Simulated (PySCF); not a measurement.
# TPSSh/aug-cc-pVDZ run of C2H5ClSi (SMILES ClC1C[SiH2]1)

What is the vertical singlet–triplet gap of C2H5ClSi at TPSSh/aug-cc-pVDZ? Input form: a Python script.

Program for the calculation: PySCF 2.14.0.

## (1) Starting point

The species is C2H5ClSi (9 atoms), meant as a singlet with charge 0. SMILES: `ClC1C[SiH2]1`. The shape is that of a PBE0-D4/def2-TZVP optimisation.

Bond lengths: Cl1–C2 1.761 Å, C2–C3 1.532 Å, C2–Si4 1.855 Å, C3–Si4 1.853 Å, C2–H5 1.084 Å, C3–H6 1.086 Å, C3–H7 1.085 Å, Si4–H8 1.475 Å, Si4–H9 1.478 Å. Some angles: Cl1–C2–C3 117.2°, Cl1–C2–Si4 122.4°, C3–C2–Si4 65.5°, C2–C3–Si4 65.7°, C2–Si4–C3 48.8°, Cl1–C2–H5 110.3°, C3–C2–H5 115.4°, Si4–C2–H5 119.3°, C2–C3–H6 115.0°, C2–C3–H7 116.2°.

## (2) A single-point energy at TPSSh/aug-cc-pVDZ

The input, calc.py:

```python
from pyscf import gto, dft

mol = gto.Mole()
mol.atom = '''
Cl    -0.610200    -0.416600    -2.254300
C     -0.442600     0.373500    -0.689900
C      0.930400     0.305100    -0.014300
Si    -0.417500    -0.575100     0.903900
H     -0.899600     1.356600    -0.714500
H      1.659300    -0.322300    -0.518200
H      1.345700     1.248900     0.324100
H     -0.452800    -2.048100     0.838700
H     -1.023900     0.031800     2.107300
'''
mol.charge = 0
mol.max_memory = 1860
mol.verbose = 3
mol.basis = 'aug-cc-pvdz'
mol.build()

mf = dft.RKS(mol)
mf.xc = 'tpssh'
mf.grids.level = 3
mf.conv_tol = 1e-10
mf.kernel()
if not mf.converged:
    mf = mf.newton().run(mf.mo_coeff, mf.mo_occ)

etot = mf.e_tot
print('E(%s) = %.9f' % ('TPSSH', etot))
```

Run with:

```sh
OMP_NUM_THREADS=1 python calc.py
```

Output:

```text
converged SCF energy = -828.919529555583
E(TPSSH) = -828.919529556
```

Wall time 39 s (1 thread of Arm Neoverse V2, shared host); peak memory 1 GiB.

## (3) The triplet at the same level

The input, geometry.xyz:

```xyz
9
C2H5ClSi
Cl    -0.610200    -0.416600    -2.254300
C     -0.442600     0.373500    -0.689900
C      0.930400     0.305100    -0.014300
Si    -0.417500    -0.575100     0.903900
H     -0.899600     1.356600    -0.714500
H      1.659300    -0.322300    -0.518200
H      1.345700     1.248900     0.324100
H     -0.452800    -2.048100     0.838700
H     -1.023900     0.031800     2.107300
```

The input, job.py:

```python
from pyscf import gto, dft

mol = gto.M(
    atom='geometry.xyz',
    max_memory=1860,
    spin=2,
    charge=0,
    basis='aug-cc-pvdz',
    verbose=3,
)

mf = dft.UKS(mol)
mf.xc = 'tpssh'
mf.conv_tol = 1e-10
mf.grids.level = 3
mf.kernel()
if not mf.converged:
    mf = mf.newton().run(mf.mo_coeff, mf.mo_occ)

energy = mf.e_tot
print('Final energy', energy)
```

Run with:

```sh
OMP_NUM_THREADS=1 python job.py
```

Output:

```text
WARN: HOMO -0.0671410148518361 >= LUMO -0.274958145194897

WARN: HOMO -0.0690261892379516 >= LUMO -0.189556860101052

WARN: HOMO -0.0731945867746759 >= LUMO -0.208878647113193

WARN: HOMO -0.0770886683389027 >= LUMO -0.211858715045394

WARN: HOMO -0.080622391185972 >= LUMO -0.211317446934856

WARN: HOMO -0.0801644971434352 >= LUMO -0.208906890930062

WARN: HOMO -0.0809644459528296 >= LUMO -0.209622838396129

WARN: HOMO -0.0815230832921343 >= LUMO -0.209521044171958

WARN: HOMO -0.0816500576189148 >= LUMO -0.209474498699107

WARN: HOMO -0.0817453330901841 >= LUMO -0.209704686548312

WARN: HOMO -0.0817360766339368 >= LUMO -0.209698192932825

WARN: HOMO -0.0817541880989858 >= LUMO -0.209725333097216

WARN: HOMO -0.0817587242913804 >= LUMO -0.209734578955906

WARN: HOMO -0.0817594096402843 >= LUMO -0.209737028346154

WARN: HOMO -0.0817596993243028 >= LUMO -0.20973567626645

WARN: HOMO -0.0817586194493556 >= LUMO -0.20973488503598

WARN: HOMO -0.0817595578528558 >= LUMO -0.209736629239549

converged SCF energy = -828.748396464579  <S^2> = 2.0067543  2S+1 = 3.0044995
Final energy -828.7483964645794
```

Run time: 1.8 min. Hardware: 1 thread of Arm Neoverse V2, shared host; peak memory 1 GiB.

## (4) Outcome

At TPSSh/aug-cc-pVDZ:

```
                                        quantity          value
                           singlet: total energy  -828.91953 Eh
                          singlet: dipole moment         2.05 D
                            singlet: HOMO energy       -6.41 eV
                            singlet: LUMO energy       -0.68 eV
                          singlet: HOMO–LUMO gap        5.73 eV
                           triplet: total energy  -828.74840 Eh
                          triplet: dipole moment         2.05 D
     triplet: HOMO energy (highest over α and β)       -2.22 eV
                                   triplet: ⟨S²⟩          2.007
vertical energy of the triplet above the singlet       4.657 eV
```

What this shows: At this shape the triplet lies 4.66 eV (449 kJ/mol) above the singlet. Mulliken charges (singlet) run from -0.42 on H7 to +0.77 on C3; in a basis this large or diffuse they mean little. Mulliken charges (triplet) run from -0.63 on Si4 to +0.81 on C3; in a basis this large or diffuse they mean little.
